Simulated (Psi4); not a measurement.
# BiH3 (SMILES [H][Bi]([H])[H]) at CAM-B3LYP/def2-TZVPD (core potential, sweep point 3)

What is the vertical singlet–triplet gap of BiH3 at CAM-B3LYP/def2-TZVPD (core potential, sweep point 3)? 

The calculation is run with Psi4 1.11.

4 further runs of the same task are left out: 4 set aside as unsound or not needed.

## 1. The structure to begin with

The species is BiH3 (4 atoms), meant as a singlet with charge 0. As SMILES, `[H][Bi]([H])[H]`. The shape comes from GFN2-xTB, which is rough for such elements, and wasn't checked as a minimum.

Bond lengths: Bi1–H2 1.772 Å, Bi1–H3 1.770 Å, Bi1–H4 1.770 Å. Angles: H2–Bi1–H3 88.7°, H2–Bi1–H4 88.4°, H3–Bi1–H4 88.7°.

## 2. The energy at CAM-B3LYP/def2-TZVPD (core potential, sweep point 3)

Contents of bih3.in:

```
memory 1.6 GB

molecule {
  0 1
  Bi    -0.01215094     0.01347375     1.48322714
  H      2.70138239    -0.05960196    -0.47651334
  H     -1.30415669     2.36113720    -0.51850305
  H     -1.38505587    -2.31502789    -0.48822964
  units bohr
  symmetry c1
}

set puream true
set scf_type pk
set dft_radial_points 35
set dft_spherical_points 110

e, wfn = energy("cam-b3lyp/def2-TZVPD", return_wfn=True)
```

Started as:

```console
$ psi4 -i bih3.in -o bih3.out -n 1
```

bih3.out:

```text
[...]
    !!!  WARNING: ECP capability is in beta. Please check occupations closely.  !!!
[...]
  Running in c1 symmetry.
[...]
  Nuclear repulsion =   21.262378630010137
[...]
  Multiplicity = 1
[...]
  Nalpha       = 13
  Nbeta        = 13
[...]
    Number of basis functions: 83
[...]
   @RKS iter   1:  -216.11978970723024   -1.51014e+00   8.73484e-03 DIIS/ADIIS
[...]
   @RKS iter   7:  -216.37388199545529   -1.06280e-07   7.41201e-07 DIIS
[...]
    Orbital Energies [Eh]
    ---------------------
    Doubly Occupied:
       1A     -6.045742     2A     -3.778679     3A     -3.778670
       4A     -3.774330     5A     -1.129918     6A     -1.129898
       7A     -1.123675     8A     -1.123668     9A     -1.120231
      10A     -0.695218    11A     -0.382036    12A     -0.381450
      13A     -0.332131
[...]
  @RKS Final Energy:  -216.37388199545529
   => Energetics <=
    Nuclear Repulsion Energy =             21.2623786300101365
    One-Electron Energy =                -417.1645177368803843
    Two-Electron Energy =                 192.4496989364202761
    DFT Exchange-Correlation Energy =     -12.9214418250052940
    Empirical Dispersion Energy =           0.0000000000000000
    VV10 Nonlocal Energy =                  0.0000000000000000
    Total Energy =                       -216.3738819954552923
[...]
 Multipole Moments:
 ------------------------------------------------------------------------------------
     Multipole            Electronic (a.u.)      Nuclear  (a.u.)        Total (a.u.)
 ------------------------------------------------------------------------------------
 L = 1.  Multiply by 2.5417464519 to convert [e a0] to [Debye]
 Dipole X            :         -0.0474035            0.0426129           -0.0047906
 Dipole Y            :          0.0521896           -0.0472502            0.0049394
 Dipole Z            :          5.6416905           -5.1996240            0.4420665
 Magnitude           :                                                    0.4421200
[...]
```

It took 2.1 s on 1 thread of AMD EPYC 9R45 (Zen 5), shared host; peak memory 0.36 GiB.

## 3. The triplet at the same level

Contents of calc.in:

```
memory 1600 MB

molecule system {
  0 3
  Bi    -0.01215094     0.01347375     1.48322714
  H      2.70138239    -0.05960196    -0.47651334
  H     -1.30415669     2.36113720    -0.51850305
  H     -1.38505587    -2.31502789    -0.48822964
  units bohr
  symmetry c1
}

set globals {
  reference            uks
  puream               true
  scf_type             pk
  dft_radial_points    35
  dft_spherical_points 110
  maxiter              150
}

e_tot, wfn = energy("cam-b3lyp/def2-TZVPD", return_wfn=True)
```

Started as:

```console
$ psi4 -i calc.in -o calc.out -n 1
```

calc.out:

```text
[...]
    !!!  WARNING: ECP capability is in beta. Please check occupations closely.  !!!
[...]
  Running in c1 symmetry.
[...]
  Nuclear repulsion =   21.262378630010137
[...]
  Multiplicity = 3
[...]
  Nalpha       = 14
  Nbeta        = 12
[...]
    Number of basis functions: 83
[...]
   @UKS iter   1:  -215.93419083925056   -1.32454e+00   8.30586e-03 DIIS/ADIIS
[...]
   @UKS iter  15:  -216.16991430997592    5.76646e-08   8.22492e-07 DIIS
[...]
   @S^2 Observed:                2.009835246E+00
[...]
    Orbital Energies [Eh]
    ---------------------
    Alpha Occupied:
       1A     -6.082672     2A     -3.820397     3A     -3.814135
       4A     -3.808169     5A     -1.171204     6A     -1.167975
       7A     -1.166493     8A     -1.155900     9A     -1.155451
      10A     -0.735710    11A     -0.427408    12A     -0.419750
      13A     -0.389493    14A     -0.136118
    Alpha Virtual:
      15A     -0.002202    16A      0.001373    17A      0.084534
      18A      0.087125    19A      0.089131    20A      0.104980
      21A      0.106193    22A      0.109148    23A      0.137093
      24A      0.150399    25A      0.157729    26A      0.231659
[...]
  @UKS Final Energy:  -216.16991430997592
   => Energetics <=
    Nuclear Repulsion Energy =             21.2623786300101365
    One-Electron Energy =                -416.1580636932116022
    Two-Electron Energy =                 191.6274938349536114
    DFT Exchange-Correlation Energy =     -12.9017230817280470
    Empirical Dispersion Energy =           0.0000000000000000
    VV10 Nonlocal Energy =                  0.0000000000000000
    Total Energy =                       -216.1699143099759226
[...]
 Multipole Moments:
 ------------------------------------------------------------------------------------
     Multipole            Electronic (a.u.)      Nuclear  (a.u.)        Total (a.u.)
 ------------------------------------------------------------------------------------
 L = 1.  Multiply by 2.5417464519 to convert [e a0] to [Debye]
 Dipole X            :         -0.0010727            0.0426129            0.0415403
 Dipole Y            :          0.1525106           -0.0472502            0.1052604
 Dipole Z            :          5.4062124           -5.1996240            0.2065884
 Magnitude           :                                                    0.2355507
[...]
```

Run time: 3.6 s. Hardware: 1 thread of AMD EPYC 9R45 (Zen 5), shared host; peak memory 0.37 GiB.

## 4. Results

Level: CAM-B3LYP/def2-TZVPD (core potential, sweep point 3).

```
                                        quantity          value
                           singlet: total energy  -216.37388 Eh
                          singlet: dipole moment         1.12 D
                            singlet: HOMO energy       -9.04 eV
                            singlet: LUMO energy        0.33 eV
                          singlet: HOMO–LUMO gap        9.37 eV
                           triplet: total energy  -216.16991 Eh
                          triplet: dipole moment         0.60 D
     triplet: HOMO energy (highest over α and β)       -3.70 eV
                                   triplet: ⟨S²⟩          2.010
vertical energy of the triplet above the singlet       5.550 eV
```

In words: At this shape the triplet lies 5.55 eV (128 kcal/mol) above the singlet.
